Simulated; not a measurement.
# KFeO2: a trial structure relaxed, part 2 of 3

Aim: relax a trial structure of KFeO2 and see where it ends.

DFT PBE, scalar-relativistic, plane waves, PAW. Earlier steps stand in the parts before.

**4. Final relaxation**

The end of the coarse run is made exact in the group found at a tolerance of 0.06 Å and reduced to its primitive cell.

input.yaml reads:

```yaml
crystal:
  lattice:
    - [3.6477203244, 0.0, 0.0]
    - [-1.8238601622, 3.1590184668, 0.0]
    - [0.0, 0.0, 5.8473337612]
  atoms:
    - { symbol: K, position: [0.0, 0.0, 0.5] }
    - { symbol: Fe, position: [0.0, 0.0, 0.0], spin: 3.0 }
    - { symbol: O, position: [0.3333333333, 0.6666666667, 0.0] }
    - { symbol: O, position: [0.6666666667, 0.3333333333, 0.0] }
basis:
  ecutwfc: 420
kpoints:
  mp_grid: { grid: [12, 12, 8] }
hamiltonian:
  xc: pbe
scf:
  occupations: { method: gaussian, width: 0.1 }
output:
  forces: true
  stress: true
  eigenvalues: true
  populations: true
magnetization:
  spin_polarized: true
relax:
  adjacent_minimum: "off"
  f_tol: 0.01
  max_steps: 80
  cell: { stress_tol: 0.05 }
```

On the command line:

```console
dft run input.yaml --threads 1 --pin off --max-ram 2560MiB --backend cpu --events-out ev --progress --plain --runs-dir out
```

Standard output:

```text
Warning: RAYON_NUM_THREADS=1 ignored (pool sized by the plan → 1); use --threads N
Engine: dft, x86_64-unknown-linux-gnu
Pseudopotentials: kind: paw
Pseudopotential: K, paw, valence charge 9, recommended cutoff 420 eV (normal), K.paw
Pseudopotential: Fe, paw, valence charge 16, recommended cutoff 420 eV (normal), Fe.paw
Pseudopotential: O, paw, valence charge 6, recommended cutoff 420 eV (normal), O.paw
Functional definition: PBE
  parameter kappa = 0.804
  parameter beta = 0.06672455060314922
  exchange = pbe_x(kappa = kappa, mu = beta*pi^2/3)
  correlation = pbe_c(beta = beta)
Crystal: 4 atoms, lattice volume = 67.380 Å³
Basis set: ecut = 420 eV, 1315 PW (Γ), exchange–correlation on 50×50×80 points (8 copies of the dense FFT grid, shifted against one another)
Bands: 24, of which v1, the nominal top of the filled ones, is band 19 counted from 1 (18 counted from 0)
Symmetry: 24 space group operations
Space group: P6/mmm (ITA 191), of the structure as read, at distance tolerance 4.1e-5 Å
Magnetic group: BNS 191.233 (UNI 1463), of the structure as read, at distance tolerance 4.1e-5 Å
k-points: 95 of 1152
Non-local potential: K, projectors of the file, l = 0: 3, l = 1: 2, l = 2: 2
Non-local potential: Fe, projectors of the file, l = 0: 3, l = 1: 2, l = 2: 3, l = 3: 1
Non-local potential: O, projectors of the file, l = 0: 2, l = 1: 2, l = 2: 1
PAW form: soft (Blöchl's): semilocal exchange-correlation on the pseudo side does not see the compensation charge
PAW one-centre angular grid: K, 110 points (default); XC on 64 Gauss nodes
PAW one-centre angular grid: Fe, 590 points (default); XC on 64 Gauss nodes
PAW one-centre angular grid: O, 110 points (default); XC on 64 Gauss nodes
Initial density: superposition of atomic densities (chi_scale 0.1, normalization cell, long waves kept (reshape's long-wave potential 0.23 eV rms))
Starting moments: Σ|m| = 3 μB on 1 of 4 sites
Initial wavefunctions: pseudopotential atomic-orbital guess
Functional: x = pbe(κ = 0.804, μ = 0.2195149727645171), c = pbe(β = 0.06672455060314922)
SCF iter   1: F=—  HF=-7152.271773 eV  |F-HF|=—  |Δ(HF+E_count)|=         —  Δρ=1.10e-1 (↑1.10e-1 ↓1.04e-1)  dr2=5.00e1  dr2_m=2.33e-1  M=2.265 μB ∫|m|=2.906 μB  β_m=0.30  ethr=3.10e-3  ⟨swp⟩=6.2  Hψ=20370  notcnv=0
Mixer restart at iter 1: flushing history
preconditioner: auto → Kerker (q_TF=auto, 2.469 Å⁻¹)  [metal: Δε(μ)=0.011 eV  Ē_g=9.918 eV  σ=0.100 eV  W_gap=0.06  n_scr=22 (ndim 8)  ℏωp=23.5 eV  f_vac=0.029  D(μ)=3.89/eV (n_scr^D=36)]
spin=Collinear: Kerker preconditioning applied to the charge; magnetization (m = ρ↑ − ρ↓) channel mixes plain (no charge-response kernel on spin).
SCF iter   2: F=—  HF=-7149.469861 eV  |F-HF|=—  |Δ(HF+E_count)|=    2.80e0  Δρ=3.06e-2 (↑2.58e-2 ↓3.06e-2)  dr2=1.92e0  dr2_m=1.24e-1  M=2.637 μB ∫|m|=3.099 μB  β_m=0.30  ethr=3.10e-3  ⟨swp⟩=3.2  Hψ=11224  notcnv=0  defer=80
SCF iter   3: F=—  HF=-7149.261385 eV  |F-HF|=—  |Δ(HF+E_count)|=   2.08e-1  Δρ=2.09e-2 (↑1.82e-2 ↓2.09e-2)  dr2=1.08e0  dr2_m=6.94e-2  M=2.655 μB ∫|m|=3.112 μB  β_m=0.53  ethr=3.10e-3  ⟨swp⟩=2.0  Hψ=6936  notcnv=0  defer=88
SCF iter   4: F=—  HF=-7149.129219 eV  |F-HF|=—  |Δ(HF+E_count)|=   1.32e-1  Δρ=7.87e-3 (↑6.57e-3 ↓7.87e-3)  dr2=2.96e-1  dr2_m=1.68e-3  M=2.732 μB ∫|m|=3.157 μB  β_m=0.50  ethr=2.91e-3  ⟨swp⟩=2.5  Hψ=8042  notcnv=0  defer=86
SCF iter   5: F=—  HF=-7149.082426 eV  |F-HF|=—  |Δ(HF+E_count)|=         —  Δρ=8.01e-3 (↑8.01e-3 ↓6.02e-3)  dr2=4.53e-2  dr2_m=2.14e-2  M=2.869 μB ∫|m|=3.256 μB  β_m=0.50  ethr=7.99e-4  ⟨swp⟩=2.1  Hψ=6869  notcnv=0  defer=105
Mixer restart at iter 5: flushing history
SCF iter   6: F=—  HF=-7149.083325 eV  |F-HF|=—  |Δ(HF+E_count)|=   8.98e-4  Δρ=5.57e-3 (↑5.57e-3 ↓4.94e-3)  dr2=2.12e-2  dr2_m=1.24e-2  M=2.908 μB ∫|m|=3.281 μB  β_m=0.72  ethr=1.22e-4  ⟨swp⟩=1.8  Hψ=5034  notcnv=0  defer=105
SCF iter   7: F=—  HF=-7149.088393 eV  |F-HF|=—  |Δ(HF+E_count)|=   5.07e-3  Δρ=5.52e-3 (↑3.28e-3 ↓5.52e-3)  dr2=4.22e-2  dr2_m=1.19e-3  M=2.916 μB ∫|m|=3.266 μB  β_m=0.56  ethr=5.73e-5  ⟨swp⟩=2.3  Hψ=8408  notcnv=0  defer=106
SCF iter   8: F=—  HF=-7149.086036 eV  |F-HF|=—  |Δ(HF+E_count)|=   2.36e-3  Δρ=7.53e-4 (↑6.88e-4 ↓7.53e-4)  dr2=1.23e-3  dr2_m=1.54e-4  M=2.941 μB ∫|m|=3.290 μB  β_m=0.73  ethr=5.73e-5  ⟨swp⟩=2.2  Hψ=9053  notcnv=0  defer=109
SCF iter   9: F=—  HF=-7149.086436 eV  |F-HF|=—  |Δ(HF+E_count)|=   4.00e-4  Δρ=5.83e-4 (↑5.83e-4 ↓3.88e-4)  dr2=1.03e-3  dr2_m=1.78e-5  M=2.939 μB ∫|m|=3.285 μB  β_m=0.80  ethr=3.33e-6  ⟨swp⟩=2.8  Hψ=7906  notcnv=0  defer=110
SCF iter  10: F=—  HF=-7149.086671 eV  |F-HF|=—  |Δ(HF+E_count)|=   2.35e-4  Δρ=3.29e-4 (↑3.29e-4 ↓2.88e-4)  dr2=2.37e-4  dr2_m=7.42e-7  M=2.935 μB ∫|m|=3.281 μB  β_m=0.90  ethr=2.78e-6  ⟨swp⟩=2.6  Hψ=7861  notcnv=0  defer=110
SCF iter  11: F=—  HF=-7149.086714 eV  |F-HF|=—  |Δ(HF+E_count)|=   4.31e-5  Δρ=2.41e-4 (↑2.12e-4 ↓2.41e-4)  dr2=1.24e-4  dr2_m=1.83e-5  M=2.937 μB ∫|m|=3.283 μB  β_m=0.95  ethr=6.40e-7  ⟨swp⟩=2.6  Hψ=7338  notcnv=0  defer=110
SCF iter  12: F=—  HF=-7149.086703 eV  |F-HF|=—  |Δ(HF+E_count)|=   1.12e-5  Δρ=6.64e-5 (↑6.64e-5 ↓4.50e-5)  dr2=1.48e-5  dr2_m=1.05e-7  M=2.936 μB ∫|m|=3.282 μB  β_m=0.96  ethr=3.34e-7  ⟨swp⟩=1.6  Hψ=5260  notcnv=0  defer=110
SCF iter  13: F=—  HF=-7149.086747 eV  |F-HF|=—  |Δ(HF+E_count)|=   4.42e-5  Δρ=1.59e-5 (↑1.59e-5 ↓1.17e-5)  dr2=6.48e-7  dr2_m=1.86e-8  M=2.935 μB ∫|m|=3.282 μB  β_m=0.98  ethr=4.00e-8  ⟨swp⟩=2.7  Hψ=6261  notcnv=0  defer=110
SCF iter  14: F=—  HF=-7149.086747 eV  |F-HF|=—  |Δ(HF+E_count)|=   2.81e-9  Δρ=8.28e-6 (↑4.46e-6 ↓8.28e-6)  dr2=8.00e-8  dr2_m=8.75e-9  M=2.935 μB ∫|m|=3.282 μB  β_m=0.99  ethr=1.75e-9  ⟨swp⟩=2.5  Hψ=6441  notcnv=0  defer=110
iter 15 did not close the SCF: its close was put off until two iterations running show no level that it waits for move by more than its bar (scf_convergence_deferred on its scf_iter line)
SCF iter  15: F=-7149.086747 eV  HF=-7149.086747 eV  |F-HF|=1.75e-8  |Δ(HF+E_count)|=   2.49e-8  Δρ=4.76e-6 (↑1.84e-6 ↓4.76e-6)  dr2=2.85e-8  dr2_m=1.76e-9  M=2.935 μB ∫|m|=3.282 μB  β_m=0.99  ethr=2.16e-10  ⟨swp⟩=4.8  Hψ=17332  notcnv=0
iter 16 did not close the SCF: its close was put off until two iterations running show no level that it waits for move by more than its bar (scf_convergence_deferred on its scf_iter line)
SCF iter  16: F=-7149.086747 eV  HF=-7149.086747 eV  |F-HF|=2.08e-8  |Δ(HF+E_count)|=   4.13e-9  Δρ=4.09e-6 (↑1.84e-6 ↓4.09e-6)  dr2=2.38e-8  dr2_m=8.61e-10  M=2.935 μB ∫|m|=3.282 μB  β_m=1.00  ethr=7.71e-11  ⟨swp⟩=1.7  Hψ=10922  notcnv=0
SCF iter  17: F=-7149.086747 eV  HF=-7149.086747 eV  |F-HF|=1.64e-9  |Δ(HF+E_count)|=   1.09e-9  Δρ=1.04e-6 (↑5.89e-7 ↓1.04e-6)  dr2=1.81e-9  dr2_m=4.42e-11  M=2.935 μB ∫|m|=3.282 μB  ethr=6.44e-11  ⟨swp⟩=1.9  Hψ=10960  notcnv=0
SCF 1 converged in 17 iterations: F = -7149.086747 eV  dr2 = 1.81e-9
relax step   1: F+E_penalty+E_count = -7149.08674719 eV  Δ(F+E_penalty+E_count) = +0.000e0 eV  max|allowed force component| = 7.401e-17 eV/Å  Δτ_max = 0.0000 Å  P = +0.196 GPa  Ω = 67.380 Å³  (17 SCF iters, dr2 threshold 1.00e-7 eV, accepted)
[... 15 lines left out ...]
relax step   2: F+E_penalty+E_count = -7149.08667776 eV  Δ(F+E_penalty+E_count) = +6.943e-5 eV  max|allowed force component| = 1.989e-16 eV/Å  Δτ_max = 0.0000 Å  P = +0.116 GPa  Ω = 67.459 Å³  energy of the carried Pulay correction = -1.692e-4 eV  (8 SCF iters, dr2 threshold 2.00e-7 eV, accepted)
[... 13 lines left out ...]
relax step   3: F+E_penalty+E_count = -7149.08653487 eV  Δ(F+E_penalty+E_count) = +1.429e-4 eV  max|allowed force component| = 1.989e-16 eV/Å  Δτ_max = 0.0000 Å  P = -0.009 GPa  Ω = 67.564 Å³  energy of the carried Pulay correction = -3.796e-4 eV  (9 SCF iters, dr2 threshold 7.86e-8 eV, accepted)
[... 16 lines left out ...]
relax step   4: F+E_penalty+E_count = -7149.08693172 eV  Δ(F+E_penalty+E_count) = -3.968e-4 eV  max|allowed force component| = 1.527e-16 eV/Å  Δτ_max = 0.0000 Å  P = +0.000 GPa  Ω = 67.564 Å³  stress off target by 2.03e-2 GPa  SCF on the basis re-selected at this cell (its energy is not comparable with the rows above)  (12 SCF iters)
basis re-selected at this cell: Δ(F+E_penalty+E_count) = -3.968e-4 eV, ΔP = +0.009 GPa vs the last step (what re-selecting the basis moved, of the pressure what is left beyond the Pulay correction that the steps carried, after the strain that the cell walked since its last selection, with what the two solves' SCF thresholds leave and, on support functions, any second-order correction that the steps lacked; it is no measure of the basis error at this ecutwfc). This SCF's stress stands 2.03e-2 GPa from its target on what of the cell is left free (relax.cell.stress_tol is 5.00e-2 GPa) and its largest allowed force component is 1.53e-16 eV/Å (relax.f_tol is 1.00e-2 eV/Å): within both
SCF converged after 12 iterations
Magnetization: 2.9475 μB (19.9737 up, 17.0263 down)
Absolute magnetization: 3.3126 μB (∫|ρ↑−ρ↓|, with the PAW one-centre terms)
Spin contamination: 0.1727 ħ² per cell (⟨S²⟩ above its minimum at these occupations)
Per-site moments (μB) at R_I (Å): [(0.00040799596905662436, 1.2059260020653193), (2.74896117510064, 0.8699487103659637), (-0.03456670940919031, 0.8699487103659637), (-0.034566709409190134, 0.8699487103659637)]
Free energy (F): -7149.086932 eV
Harris-Foulkes:  -7149.086932 eV  (|F-HF|=1.73e-11)
Internal energy: -7149.078266 eV  (E = F + TS)
E sigma→0 (E₀):  -7149.082599 eV
Entropy (-TS):   -0.008666 eV (-2.166 meV/atom)
Fermi energy:    7.886006 eV
--- Per-component energies (eV) ---
  E_band       = -499.927160
  E_kinetic    = 941.534960
  E_local      = -5388.754882  (includes V_loc(G=0)·N_el)
  E_nonlocal   = 333.868563
  E_hartree    = 2256.040054
  E_xc         = -396.808954
  E_vxc        = -499.837869  (∫ρ·V_xc dr)
  E_paw        = -2463.903371  (= ΣΔE_a)
  E_vpaw       = -398.822857  (= ΣTr[D̂ρ^β])
  E_aug_tail   = 0.005208  (compensation charges beyond the density's cutoff)
  E_ewald      = -2431.059845
  E_smearing   = -0.008666  (= −TS)
  E_closure    = 0.000000  (closes the sum)
  Σ components = -7149.086932   (vs F -7149.086932, Δ=0.00e0)
--- Forces (eV/Å), atoms counted from 1 ---
  atom   1  K      0.00000000    -0.00000000     0.00000000
  atom   2  Fe     0.00000000    -0.00000000     0.00000000
  atom   3  O      0.00000000     0.00000000     0.00000000
  atom   4  O     -0.00000000    -0.00000000     0.00000000
  max |Σ_I F_I| component: 5.55e-17 eV/Å
--- Stress (GPa, compression-positive) ---
        0.010544       0.000000       0.000000
        0.000000       0.010544       0.000000
        0.000000       0.000000      -0.020331
  P = ⅓ Tr σ = 0.0003 GPa (0.003 kbar)
--- Band table (eV; the first three rows and the last of 190) ---
  k-point 0 ↑: bands = ["-81.6888", "-47.8203", "-47.8203", "-47.5046", "-24.7775", "-12.0674", "-8.2084", "-8.0743", "-8.0743", "-7.8513", "1.0212", "1.0212", "2.8414", "4.5039", "4.5039", "4.7793", "6.3628", "6.3628", "6.5568", "7.0455", "7.6507", "7.6507", "10.8257", "12.5132"]
  k-point 1 ↑: bands = ["-81.6888", "-47.8203", "-47.8203", "-47.5046", "-24.7774", "-12.0692", "-8.2062", "-8.0744", "-8.0744", "-7.8513", "1.0214", "1.0214", "2.7754", "4.5067", "4.5067", "4.8673", "6.3605", "6.3605", "6.5560", "7.1249", "7.6509", "7.6509", "10.7964", "12.5047"]
  k-point 2 ↑: bands = ["-81.6888", "-47.8203", "-47.8203", "-47.5046", "-24.7771", "-12.0735", "-8.2008", "-8.0745", "-8.0745", "-7.8513", "1.0220", "1.0220", "2.6352", "4.5135", "4.5135", "5.0576", "6.3541", "6.3541", "6.5536", "7.3414", "7.6514", "7.6514", "10.7032", "12.2111"]
  k-point 94 ↓: bands = ["-78.2967", "-44.4824", "-44.4824", "-44.2474", "-24.7043", "-10.2409", "-10.2409", "-8.4204", "-8.4204", "-8.1325", "0.6309", "4.3890", "4.3890", "4.4242", "4.4242", "7.0921", "8.1994", "8.5754", "8.5754", "8.7916", "8.7916", "10.7277", "11.0667", "11.0667"]
--- Relaxed structure (3 steps of the walk, 3 accepted, 1 SCFs on fresh bases) ---
  F+E_penalty+E_count = -7149.08693172 eV   max|allowed force component| = 1.527e-16 eV/Å   (the final SCF, on the basis selected at the relaxed cell)
  cell:  # Å, volume = 67.5644 Å³
    - [3.652837251716051, 0.0, 0.0]
    - [-1.8264186258580255, 3.1634498558762325, 0.0]
    - [0.0, 0.0, 5.846913949407608]
  atoms:
    - { symbol: K, position: [2.8047332131150817e-34, 6.401439126897754e-34, 0.5] }
    - { symbol: Fe, position: [-1.8620381707959887e-34, -1.5241521730708934e-34, 0.0] }
    - { symbol: O, position: [0.3333333333333333, 0.6666666666666667, 0.0] }
    - { symbol: O, position: [0.6666666666666669, 0.3333333333333333, 0.0] }
--- Löwdin populations: 4 sites ---
  site symbol       q [e]    m [muB]
     0      K      8.3492     0.0434
     1     Fe     15.0214     2.9019
     2      O      6.7044    -0.0024
     3      O      6.7044    -0.0024
  spilling = 0.005962 (of n_electrons = 37.000000)
```

Wall time 2 min (1 thread of Intel Xeon Platinum 8259CL at 2.50GHz (Skylake/Cascade Lake), shared host); peak memory 0.58 GiB.

The steps of the relaxation:

```csv
step,E - E(step 1) (eV/cell),largest force component (eV/Å),pressure (GPa),volume (Å³)
1,0.0000,0.0000,0.20,67.38
2,0.0001,0.0000,0.12,67.46
3,0.0002,0.0000,-0.01,67.56
4,-0.0002,0.0000,0.00,67.56
```

Step 1 is the start. Step 4 repeats the geometry before it on a plane-wave basis chosen anew for that cell, so its energy need not be comparable with the rows above.

|  | before | after | change |
| --- | --- | --- | --- |
| a (Å) | 3.648 | 3.653 | +0.1 % |
| b (Å) | 3.648 | 3.653 | +0.1 % |
| c (Å) | 5.847 | 5.847 | 0.0 % |
| volume (Å³/atom) | 16.85 | 16.89 | +0.3 % |
| shortest distance (Å) | 2.106 | 2.109 | +0.1 % |
| space group (0.01 Å) | P6/mmm | P6/mmm | same |

The run keeps the 24 symmetry operations of the start, so it could not have lowered the symmetry.

Site by site:

| atom | moment in the atom's sphere (μB) | Löwdin electrons |
| --- | --- | --- |
| K1 | 0.00 | 8.35 |
| Fe2 | 2.75 | 15.02 |
| O3 | -0.03 | 6.70 |
| O4 | -0.03 | 6.70 |

The Löwdin counts miss 0.22 of the 37 electrons, which the atomic orbitals do not span, so they are no charges.

[end of part 2 of 3]
